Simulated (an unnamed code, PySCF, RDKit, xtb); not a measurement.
# Solving C2H4FI, step by step, part 2 of 2

Given the formula C2H4FI and nothing else, which arrangement of the atoms is the most stable in the gas at 1000 K, and what are its properties?

xtb, the unnamed code and PySCF; isolated molecules. Earlier steps stand in the parts before.

**11. c499a at CCSD(T)/def2-SVP**

The input, input.yaml:

```yaml
crystal:
  periodic: [false, false, false]
  atoms:
    - {symbol: C, position_ang: [1.216520, 0.244784, 0.824984]}
    - {symbol: C, position_ang: [2.659317, 0.641859, 0.625099]}
    - {symbol: F, position_ang: [0.841212, -0.564798, -0.217198]}
    - {symbol: I, position_ang: [3.322757, 1.914840, 2.223074]}
    - {symbol: H, position_ang: [1.087641, -0.305262, 1.771973]}
    - {symbol: H, position_ang: [0.563216, 1.132928, 0.843619]}
    - {symbol: H, position_ang: [2.796690, 1.207115, -0.305279]}
    - {symbol: H, position_ang: [3.321698, -0.232921, 0.623908]}
basis:
  gaussian:
    orbitals: def2-SVP
correlation:
  method: ccsd_t
  frozen_orbitals: {H: 0, F: 1, C: 1, I: 4}
```

Started as:

```console
dft run input.yaml --threads 1 --pin off --max-ram 2610MiB --events-out events.jsonl --progress --plain --runs-dir runs
```

The log of the run, shortened:

```text
Warning: RAYON_NUM_THREADS=1 ignored (pool sized by the plan → 1); use --threads N
Functional definition: HF
  name "HF"
[...]
963 factors; integrals over basis functions are off by at most 1.3e-3 eV
[...]
mean field -12898.38569535 eV, -474.0069314643 hartree, gradient 1.5e-6 eV, S^2 0.000000; 0 other end points of the search recorded, 0 dependent functions left out
7 core orbitals not correlated: weight in the atoms' cores, before any rotation towards them, 1.000 or more for the frozen orbitals, at most 0.000 for the correlated occupied ones
reference -12898.38569535 eV, -474.0069314643 hartree; 18, 18 occupied and 63, 63 virtual orbitals, 963 factors
second order -15.94452897 eV of doubles, -0.00000000 eV of singles
cycle   1  -16.45000915 eV  change   -5.1e-1 eV  update   8.4e-2
[...]
cycle   9  -16.90651753 eV  change    1.5e-6 eV  update   2.2e-5
perturbative correction -0.41558291 eV, -0.0152723901 hartree
Total energy: -12915.70779579 eV, -474.6435069139 hartree
```

Wall time 14 s (1 thread of Intel Xeon Platinum 8259CL at 2.50GHz (Skylake/Cascade Lake), shared host).

For c920 the log finds that unrestricted Hartree-Fock orbitals lie lower, a sign to watch the closed-shell reference there.

**12. The ranking**

Energies in kcal/mol from c309a; G adds the thermal terms to the CCSD(T)/def2-SVP + MP2/def2-TZVPP - MP2/def2-SVP energy. The columns left of the relaxed level are at the tight-binding geometries.

| label | SMILES | spin | GFN2-xTB | HF/STO-3G | r2SCAN-D4/def2-SVP | PBE0-D3(BJ)/def2-SVP | HF/def2-SVP | MP2/def2-SVP | CCSD(T)/def2-SVP + MP2/def2-TZVPP - MP2/def2-SVP | G | share at equilibrium | T1 |
| --- | --- | --- | --- | --- | --- | --- | --- | --- | --- | --- | --- | --- |
| c309a | C[C@H](F)I | singlet | 0.0 | 0.0 | 0.0 | 0.0 | 0.0 | 0.0 | 0.0 | 0.0 | 69.3 % | 0.009 |
| c499a | FCCI | singlet | 0.2 | 2.3 | 2.9 | 1.7 | -1.5 | 0.7 | 0.0 | 1.6 | 30.7 % | 0.008 |
| c920 | [CH2][CH][IH][F] ‡ | singlet | 59.3 | 219.2 | 80.6 | 82.3 | 95.9 | 86.6 | 72.3 | 65.8 | < 0.1 % | 0.013 |

‡ marks the bonded skeleton alone, with all bonds drawn single: no Lewis structure was assigned that passes a check against the bond lengths.

Lowest found: c309a, `C[C@H](F)I`, a singlet of point group C1. Bond lengths: C1–C2 1.500 Å, C2–F3 1.350 Å, C2–I4 2.189 Å, C1–H5 1.102 Å, C1–H6 1.099 Å, C1–H7 1.098 Å, C2–H8 1.100 Å. Some angles: C1–C2–F3 110.8°, C1–C2–I4 111.2°, F3–C2–I4 108.7°, C1–C2–H8 113.4°, F3–C2–H8 109.1°, I4–C2–H8 103.3°, C2–C1–H5 108.5°, C2–C1–H6 110.7°, C2–C1–H7 110.9°, H5–C1–H6 108.6°.

```xyz
8

C     1.6558    0.0998    0.1513
C     2.2653    0.6556    1.4043
F     1.3707    0.6499    2.4151
I     2.9686    2.7067    1.1013
H     1.3193   -0.9300    0.3536
H     0.7879    0.6987   -0.1575
H     2.3879    0.0814   -0.6666
H     3.1720    0.1216    1.7236
```

**13. Density, orbitals and dipole (PBE0/def2-TZVPD)**

The input, input.yaml:

```yaml
crystal:
  periodic: [false, false, false]
  atoms:
    - {symbol: C, position_ang: [1.655797, 0.099836, 0.151304]}
    - {symbol: C, position_ang: [2.265301, 0.655598, 1.404324]}
    - {symbol: F, position_ang: [1.370719, 0.649920, 2.415119]}
    - {symbol: I, position_ang: [2.968603, 2.706714, 1.101255]}
    - {symbol: H, position_ang: [1.319280, -0.930047, 0.353605]}
    - {symbol: H, position_ang: [0.787854, 0.698733, -0.157487]}
    - {symbol: H, position_ang: [2.387860, 0.081446, -0.666556]}
    - {symbol: H, position_ang: [3.171995, 0.121574, 1.723641]}
basis:
  gaussian:
    orbitals: def2-TZVPD
hamiltonian:
  xc: {name: PBE0}
output: {forces: true, orbitals: {seedname: orbitals}}
```

Started as:

```console
dft run input.yaml --threads 1 --pin off --max-ram 2610MiB --events-out events.jsonl --progress --plain --runs-dir runs
```

The log of the run, shortened:

```text
Warning: RAYON_NUM_THREADS=1 ignored (pool sized by the plan → 1); use --threads N
Functional definition: PBE0
  name "PBE0"
[...]
1208 factors; their error is unknown
[...]
mean field -12954.35483391 eV, -476.0637593691 hartree, gradient 2.4e-5 eV, S^2 0.000000; 0 other end points of the search recorded, 0 dependent functions left out
[...]
reference -12954.35487325 eV, -476.0637608147 hartree; 25, 25 occupied and 184, 184 virtual orbitals, 1208 factors
Total energy: -12954.35487325 eV, -476.0637608147 hartree
Atom 0 at     1.655797     0.099836     0.151304 Å, force    -0.146832    -0.053054    -0.153748 eV/Å
Atom 1 at     2.265301     0.655598     1.404324 Å, force     0.532740    -0.004410    -0.300888 eV/Å
Atom 2 at     1.370719     0.649920     2.415119 Å, force    -0.169414     0.002886     0.233206 eV/Å
Atom 3 at     2.968603     2.706714     1.101255 Å, force    -0.081292    -0.208585     0.032337 eV/Å
Atom 4 at     1.319280    -0.930047     0.353605 Å, force     0.082132     0.224821    -0.055204 eV/Å
Atom 5 at     0.787854     0.698733    -0.157487 Å, force     0.225020    -0.146224     0.064974 eV/Å
Atom 6 at     2.387860     0.081446    -0.666556 Å, force    -0.163864     0.019960     0.225206 eV/Å
Atom 7 at     3.171995     0.121574     1.723641 Å, force    -0.278489     0.164606    -0.045883 eV/Å
Dipole moment:     0.041682    -0.373847    -0.243209 e Å
```

Run time: 13 s. Hardware: 1 thread of Intel Xeon Platinum 8259CL at 2.50GHz (Skylake/Cascade Lake), shared host.

**14. Frequencies after a tight-binding relaxation (GFN2-xTB)**

The input, start.xyz:

```xyz
8
c309a
C      1.655797     0.099836     0.151304
C      2.265301     0.655598     1.404324
F      1.370719     0.649920     2.415119
I      2.968603     2.706714     1.101255
H      1.319280    -0.930047     0.353605
H      0.787854     0.698733    -0.157487
H      2.387860     0.081446    -0.666556
H      3.171995     0.121574     1.723641
```

Started as:

```console
xtb start.xyz --gfn 2 --ohess tight
```

The log of the run, shortened:

```text
* xtb version 6.7.1
[...]
          :  # basis functions                  26          :
[...]
          :  # electrons                        26          :
[...]
          :  Hamiltonian                  GFN2-xTB          :
[...]
          :  net charge                          0          :
          :  unpaired electrons                  0          :
[...]
   *** convergence criteria satisfied after 11 iterations ***
[...]
   *** GEOMETRY OPTIMIZATION CONVERGED AFTER 8 ITERATIONS ***
[...]
   *** convergence criteria satisfied after 3 iterations ***
[...]
         ::                     SUMMARY                     ::
         :::::::::::::::::::::::::::::::::::::::::::::::::::::
         :: total energy             -14.859851791288 Eh    ::
         :: gradient norm              0.000787702274 Eh/a0 ::
         :: HOMO-LUMO gap              4.441337881559 eV    ::
         ::.................................................::
         :: SCC energy               -14.957308866554 Eh    ::
         :: -> isotropic ES            0.016091672051 Eh    ::
         :: -> anisotropic ES          0.001187783688 Eh    ::
         :: -> anisotropic XC         -0.001781928374 Eh    ::
         :: -> dispersion             -0.004113223366 Eh    ::
         :: repulsion energy           0.097457075266 Eh    ::
         :: add. restraining           0.000000000000 Eh    ::
         :: total charge              -0.000000000000 e     ::
         :::::::::::::::::::::::::::::::::::::::::::::::::::::
[...]
        13        2.0000           -0.4202161             -11.4347 (HOMO)
        14                         -0.2569999              -6.9933 (LUMO)
[...]
     #   Z          covCN         q      C6AA      α(0)
     1   6 C        3.862    -0.114    22.626     6.765
     2   6 C        3.636     0.191    17.908     6.089
     3   9 F        0.878    -0.218    11.418     3.992
     4  53 I        1.161    -0.121   380.939    33.692
     5   1 H        0.924     0.066     2.133     2.284
     6   1 H        0.925     0.073     2.050     2.239
     7   1 H        0.925     0.064     2.155     2.296
     8   1 H        0.930     0.060     2.204     2.321
[...]
          | TOTAL ENERGY              -14.859851791288 Eh   |
          | TOTAL ENTHALPY            -14.797575217255 Eh   |
          | TOTAL FREE ENERGY         -14.833237587238 Eh   |
          | GRADIENT NORM               0.000787730375 Eh/α |
[...]
```

**15. Electronic excitations (TD-PBE0/def2-SVPD)**

An in-house driver calls PySCF's response routines at TD-PBE0/def2-SVPD; it has no typed input.

The log of the run:

```text
coarse grid: 33576 points
cycle   1  E = -473.9068751491  dE = -2.943e+01  |g| = 3.132e+00  |ddm| = 1.090e+01
cycle   2  E = -469.8146866709  dE =  4.092e+00  |g| = 3.474e+00  |ddm| = 5.908e+01
cycle   3  E = -475.0839080779  dE = -5.269e+00  |g| = 1.356e+00  |ddm| = 5.901e+01
cycle   4  E = -475.8085608581  dE = -7.247e-01  |g| = 4.317e-01  |ddm| = 2.691e+00
cycle   5  E = -475.8477878045  dE = -3.923e-02  |g| = 2.090e-01  |ddm| = 8.196e-01
cycle   6  E = -475.8586057372  dE = -1.082e-02  |g| = 3.376e-02  |ddm| = 3.169e-01
cycle   7  E = -475.8589211771  dE = -3.154e-04  |g| = 1.569e-02  |ddm| = 7.610e-02
cycle   8  E = -475.8589741750  dE = -5.300e-05  |g| = 5.004e-03  |ddm| = 2.339e-02
cycle   9  E = -475.8589803158  dE = -6.141e-06  |g| = 7.699e-04  |ddm| = 7.603e-03
final grid: 69552 points
cycle  10  E = -475.8589174824  dE = -5.562e-09  |g| = 8.687e-04  |ddm| = 3.835e-03
cycle  11  E = -475.8589173374  dE =  1.450e-07  |g| = 1.177e-03  |ddm| = 2.615e-03
cycle  12  E = -475.8589176881  dE = -3.507e-07  |g| = 1.357e-04  |ddm| = 1.424e-03
cycle  13  E = -475.8589176936  dE = -5.528e-09  |g| = 1.531e-05  |ddm| = 2.348e-04
cycle  14  E = -475.8589176937  dE = -5.537e-11  |g| = 3.839e-06  |ddm| = 1.875e-05
converged SCF energy = -475.8589176937

Static polarisability (au): isotropic 63.504, principal 54.043 56.620 79.850

Singlet excitations
state   eV       nm        f      main configurations
  1   4.7558    260.7   0.00002   H->L 0.99
  2   4.8683    254.7   0.00037   H-1->L 0.99
  3   6.9289    178.9   0.09791   H->L+1 0.96
  4   7.0296    176.4   0.10098   H-1->L+1 0.96
  5   7.1773    172.7   0.24638   H-2->L 0.74, H->L+2 0.08
  6   7.5218    164.8   0.03315   H->L+2 0.67, H->L+3 0.24
  7   7.5942    163.3   0.01900   H-1->L+2 0.85
  8   7.6694    161.7   0.00952   H->L+3 0.60, H->L+2 0.13, H-1->L+4 0.09

Triplet excitations (Tamm-Dancoff, eV): 4.1320 4.2235 5.3710
```

The roots found:

| excited state | energy (eV) | strength |
| --- | --- | --- |
| 1 | 4.756 | 0.0000 |
| 2 | 4.868 | 0.0004 |
| 3 | 6.929 | 0.0979 |
| 4 | 7.030 | 0.1010 |
| 5 | 7.177 | 0.2464 |
| 6 | 7.522 | 0.0331 |
| 7 | 7.594 | 0.0190 |
| 8 | 7.669 | 0.0095 |

**16. The cation at the same geometry (PBE0/def2-TZVPD)**

Edit input.yaml of step 13 so:

```diff
@@ -12,6 +12,5 @@
 basis:
-  gaussian:
-    orbitals: def2-TZVPD
-hamiltonian:
-  xc: {name: PBE0}
-output: {forces: true, orbitals: {seedname: orbitals}}
+  gaussian: {orbitals: def2-TZVPD}
+total_charge: 1
+magnetization: {spin_polarized: true, initial_magnetization: 1}
+hamiltonian: {xc: pbe0}
```

Started as:

```console
dft run input.yaml --threads 1 --pin off --max-ram 2610MiB --events-out events.jsonl --progress --plain --runs-dir runs
```

The log of the run:

```text
Warning: RAYON_NUM_THREADS=1 ignored (pool sized by the plan → 1); use --threads N
Functional definition: PBE0
  name "PBE0"
  parameter a = 0.25
  parameter kappa = 0.804
  parameter beta = 0.06672455060314922
  exchange = (1 - a)*pbe_x(kappa = kappa, mu = beta*pi^2/3) + a*exact_x
  correlation = pbe_c(beta = beta)
1208 factors; their error is unknown
mean field evaluation 1: about -12927.2653 eV, gradient 6.2e1 eV
mean field evaluation 2: about -12865.4592 eV, gradient 1.3e2 eV
mean field evaluation 4: about -12943.7652 eV, gradient 1.4e1 eV
mean field evaluation 8: about -12944.4174 eV, gradient 2.8e-1 eV
mean field evaluation 16: about -12944.6468 eV, gradient 5.4e-2 eV
mean field evaluation 32: about -12944.6483 eV, gradient 3.7e-3 eV
mean field evaluation 64: about -12943.6623 eV, gradient 6.7e0 eV
mean field -12944.64826479 eV, -475.7070495333 hartree, gradient 3.9e-6 eV, S^2 0.754611; 4 other end points of the search recorded, 0 dependent functions left out
reference -12944.64829604 eV, -475.7070506818 hartree; 25, 24 occupied and 184, 185 virtual orbitals, 1208 factors
Total energy: -12944.64829604 eV, -475.7070506818 hartree
```

It took 54 s on 1 thread of Intel Xeon Platinum 8259CL at 2.50GHz (Skylake/Cascade Lake), shared host; peak memory 0.85 GiB.

Difference from the parent: 9.71 eV.

**17. The anion at the same geometry (PBE0/def2-TZVPD)**

Edit input.yaml of step 16 so:

```diff
@@ -13,4 +13,5 @@
   gaussian: {orbitals: def2-TZVPD}
-total_charge: 1
+scf: {lower_state_search: off}
+total_charge: -1
+hamiltonian: {xc: pbe0}
 magnetization: {spin_polarized: true, initial_magnetization: 1}
-hamiltonian: {xc: pbe0}
```

Started as:

```console
dft run input.yaml --threads 1 --pin off --max-ram 2610MiB --events-out events.jsonl --progress --plain --runs-dir runs
```

The log of the run, shortened:

```text
Warning: RAYON_NUM_THREADS=1 ignored (pool sized by the plan → 1); use --threads N
Functional definition: PBE0
  name "PBE0"
[...]
1208 factors; their error is unknown
[...]
mean field -12954.00311894 eV, -476.0508340824 hartree, gradient 5.0e-6 eV, S^2 0.753666; 0 other end points of the search recorded, 0 dependent functions left out
reference -12954.00316237 eV, -476.0508356785 hartree; 26, 25 occupied and 183, 184 virtual orbitals, 1208 factors
Total energy: -12954.00316237 eV, -476.0508356785 hartree
Checks for a lower state left out: stability, starts, cluster_reference, orbital_swaps, neighbouring_geometries, increment
```

It took 14 s on 1 thread of Intel Xeon Platinum 8259CL at 2.50GHz (Skylake/Cascade Lake), shared host; peak memory 0.53 GiB.

Parent less the species with the added electron: -0.35 eV. The extra electron isn't bound at this geometry, so the number measures the basis, not the molecule.

**18. The triplet at the same geometry (PBE0/def2-TZVPD)**

The input, input.yaml:

```yaml
crystal:
  periodic: [false, false, false]
  atoms:
    - symbol: C
      position_ang: [1.655797, 0.099836, 0.151304]
    - symbol: C
      position_ang: [2.265301, 0.655598, 1.404324]
    - symbol: F
      position_ang: [1.370719, 0.649920, 2.415119]
    - symbol: I
      position_ang: [2.968603, 2.706714, 1.101255]
    - symbol: H
      position_ang: [1.319280, -0.930047, 0.353605]
    - symbol: H
      position_ang: [0.787854, 0.698733, -0.157487]
    - symbol: H
      position_ang: [2.387860, 0.081446, -0.666556]
    - symbol: H
      position_ang: [3.171995, 0.121574, 1.723641]
basis:
  gaussian:
    orbitals: def2-TZVPD
magnetization:
  spin_polarized: true
  initial_magnetization: 2
hamiltonian:
  xc: {name: PBE0}
```

Started as:

```console
dft run input.yaml --threads 1 --pin off --max-ram 2610MiB --events-out events.jsonl --progress --plain --runs-dir runs
```

The log of the run:

```text
Warning: RAYON_NUM_THREADS=1 ignored (pool sized by the plan → 1); use --threads N
Functional definition: PBE0
  name "PBE0"
  parameter a = 0.25
  parameter kappa = 0.804
  parameter beta = 0.06672455060314922
  exchange = (1 - a)*pbe_x(kappa = kappa, mu = beta*pi^2/3) + a*exact_x
  correlation = pbe_c(beta = beta)
1208 factors; their error is unknown
mean field evaluation 1: about -12942.7667 eV, gradient 3.9e1 eV
mean field evaluation 2: about -12920.8856 eV, gradient 7.0e1 eV
mean field evaluation 4: about -12949.7827 eV, gradient 4.9e0 eV
mean field evaluation 8: about -12949.9022 eV, gradient 1.7e-1 eV
mean field evaluation 16: about -12950.1366 eV, gradient 5.4e-2 eV
mean field evaluation 32: about -12950.1388 eV, gradient 1.3e-5 eV
mean field -12950.13880654 eV, -475.9088232210 hartree, gradient 9.6e-6 eV, S^2 2.006475; 4 other end points of the search recorded, 0 dependent functions left out
reference -12950.13886149 eV, -475.9088252405 hartree; 26, 24 occupied and 183, 185 virtual orbitals, 1208 factors
Total energy: -12950.13886149 eV, -475.9088252405 hartree
```

Wall time 52 s (1 thread of Intel Xeon Platinum 8259CL at 2.50GHz (Skylake/Cascade Lake), shared host); peak memory 0.86 GiB.

It lies 4.22 eV above the singlet.

**19. Stability of the closed-shell solution (PBE0/def2-SVP)**

The input, input.xyz:

```xyz
8
C2H4FI
C      1.655797     0.099836     0.151304
C      2.265301     0.655598     1.404324
F      1.370719     0.649920     2.415119
I      2.968603     2.706714     1.101255
H      1.319280    -0.930047     0.353605
H      0.787854     0.698733    -0.157487
H      2.387860     0.081446    -0.666556
H      3.171995     0.121574     1.723641
```

The input, run.py:

```python
# C[C@H](F)I
from pyscf import gto, dft

mol = gto.Mole()
mol.atom = 'input.xyz'
mol.ecp = {'I': 'def2-svp'}
mol.charge = 0
mol.basis = 'def2-svp'
mol.max_memory = 1860
mol.verbose = 3
mol.spin = 0
mol.build()

myscf = dft.RKS(mol)
myscf.xc = 'pbe0'
myscf = myscf.density_fit(auxbasis='def2-universal-jkfit')
myscf.max_cycle = 100
myscf.grids.level = 3
myscf.kernel()
if not myscf.converged:
    myscf = myscf.newton().run(myscf.mo_coeff, myscf.mo_occ)

e_final = myscf.e_tot
print(f'total energy: {e_final:.8f} hartree')
mo_i, mo_e, stable_i, stable_e = myscf.stability(internal=True, external=True, return_status=True)
print('stable: internal', stable_i, 'external', stable_e)
```

Started as:

```console
OMP_NUM_THREADS=1 python run.py
```

The log of the run:

```text
converged SCF energy = -475.842644590886
total energy: -475.84264459 hartree
<class 'pyscf.df.df_jk.DFRKS'> wavefunction is stable in the internal stability analysis
<class 'pyscf.df.df_jk.DFRKS'> wavefunction is stable in the real -> complex stability analysis
<class 'pyscf.df.df_jk.DFRKS'> wavefunction is stable in the RHF/RKS -> UHF/UKS stability analysis
stable: internal True external True
```

**20. What came out**

What follows sums up all 2 parts.

| quantity | value |
| --- | --- |
| lowest structure found | C[C@H](F)I, singlet, C1 |
| next finalist | FCCI, singlet, 1.6 kcal/mol higher in G |
| share at equilibrium, among the finalists | 69.3 % |
| funnel | 8 starts, 7 minima at GFN2-xTB, 8 screening runs, 3 relaxed, 3 ranked |
| harmonic wavenumbers, lowest and highest (PBE0-D3(BJ)/def2-SVP) | 254 and 3196 cm⁻¹ |
| rotational constants, same geometry | 0.3017, 0.06962, 0.05913 cm⁻¹ |
| dipole moment (PBE0/def2-TZVPD) | 2.15 D |
| HOMO energy (PBE0/def2-TZVPD) | -7.46 eV |
| LUMO energy (PBE0/def2-TZVPD) | -1.21 eV |
| HOMO–LUMO gap (PBE0/def2-TZVPD) | 6.26 eV |
| lowest excitation (TD-PBE0/def2-SVPD) | 4.76 eV (f = 0.000) |
| strongest of the states computed, same level | 7.18 eV (f = 0.246) |
| lowest triplet excitation, same level, Tamm-Dancoff | 4.13 eV |
| vertical ionisation energy | 9.71 eV |
| vertical electron affinity | -0.35 eV (unbound: the value depends on the basis) |
| vertical triplet less singlet | +4.22 eV |

In words: `C[C@H](F)I` comes out lowest. The margin, 1.6 kcal/mol, is modest. GFN2-xTB, HF/STO-3G, r2SCAN-D4/def2-SVP, PBE0-D3(BJ)/def2-SVP and MP2/def2-SVP already put its bonding pattern lowest among the structures in one piece; HF/def2-SVP favours the singlet FCCI. Spin-orbit coupling, which matters for elements this heavy, is left out. The search is not exhaustive (a finite list of starts, one conformer a finalist), so a lower isomer can't be ruled out. Patterns outside the rules of the enumeration were met only by chance.
